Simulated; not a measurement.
# AgPdCl3: a trial structure relaxed

Aim: relax AgPdCl3 from this start, tetragonal perovskite type (P4mm, No. 99), and see where it ends.

Computed with an electronic-structure code (DFT PBE, scalar-relativistic, plane waves, PAW, unless a step's input says otherwise).

3 further runs of the same task are left out: 3 set aside as unsound or not needed. Runs told in other sessions of the task aren't counted.

## (1) Starting point

It takes space group P4mm (No. 99, tetragonal). The conventional cell has a = 4.557 Å, b = 4.557 Å, c = 4.614 Å, α = 90.00°, β = 90.00°, γ = 90.00°. Around Ag (site symmetry 4mm) lie 12 Cl at 3.19 to 3.29 Å. Pd (site symmetry 4mm) is surrounded by 6 Cl at 2.12 to 2.49 Å. Around Cl (site symmetry 4mm) lie 2 Pd at 2.12 to 2.49 Å. Cl (site symmetry 2mm) has 2 Pd at 2.28 Å and 4 Ag at 3.19 to 3.29 Å in its first shell of neighbours.

As a file:

```xyz
5
Lattice="4.5571 0.0000 0.0000 0.0000 4.5571 0.0000 0.0000 0.0000 4.6143" Properties=species:S:1:pos:R:3 pbc="T T T"
Ag    0.0000    0.0000    0.0000
Pd    2.2786    2.2786    2.3763
Cl    2.2786    2.2786    4.4989
Cl    0.0000    2.2786    2.2379
Cl    2.2786    0.0000    2.2379
```

This is candidate A: tetragonal perovskite type (P4mm, No. 99).

## (2) Probe: one point at the start (candidate A)

Input file input.yaml:

```yaml
crystal:
  lattice:
    - [4.5571480277, 0.0, 0.0]
    - [0.0, 4.5571480277, 0.0]
    - [0.0, 0.0, 4.6142551458]
  atoms:
    - { symbol: Ag, position: [0.0, 0.0, 0.0] }
    - { symbol: Pd, position: [0.5, 0.5, 0.515] }
    - { symbol: Cl, position: [0.5, 0.5, 0.975] }
    - { symbol: Cl, position: [0.0, 0.5, 0.485] }
    - { symbol: Cl, position: [0.5, 0.0, 0.485] }
basis:
  ecutwfc: 420
kpoints:
  mp_grid: { grid: [4, 4, 4] }
hamiltonian:
  xc: pbe
scf:
  occupations: { method: gaussian, width: 0.1 }
  lower_state_search: "off"
output:
  forces: true
  stress: true
  eigenvalues: true
```

Launch:

```
$ dft run input.yaml --threads 1 --pin off --max-ram 2560MiB --backend cpu --events-out ev --progress --plain --runs-dir out
```

The log of the run, cut to the lines that bear on the results:

```text
[...]
SCF converged after 10 iterations
Free energy (F): -17801.877497 eV
[...]
E sigma→0 (E₀):  -17801.863541 eV
Entropy (-TS):   -0.027912 eV (-5.582 meV/atom)
Fermi energy:    9.956685 eV
[...]
--- Forces (eV/Å), atoms counted from 1 ---
  atom   1  Ag     0.00000000     0.00000000     0.10597852
  atom   2  Pd    -0.00000000     0.00000000    -3.44851577
  atom   3  Cl     0.00000000    -0.00000000     3.77490370
  atom   4  Cl    -0.00000000    -0.00000000    -0.21616033
  atom   5  Cl    -0.00000000     0.00000000    -0.21616033
[...]
--- Stress (GPa, compression-positive) ---
       15.665606       0.000000       0.000000
        0.000000      15.665606       0.000000
        0.000000       0.000000      19.254366
  P = ⅓ Tr σ = 16.8619 GPa (168.619 kbar)
--- Band table (eV; the first three rows and the last of 18) ---
[...]
```

Wall time 6.4 s (1 thread of Arm Neoverse V1, shared host); peak memory 0.33 GiB.

Read-out: pressure 16.9 GPa, largest force 3.77 eV/Å, gap on this mesh none (metal). Stress or forces are large, so a loose relaxation on a coarse mesh comes first.

(Continued in part 2 of 3.)
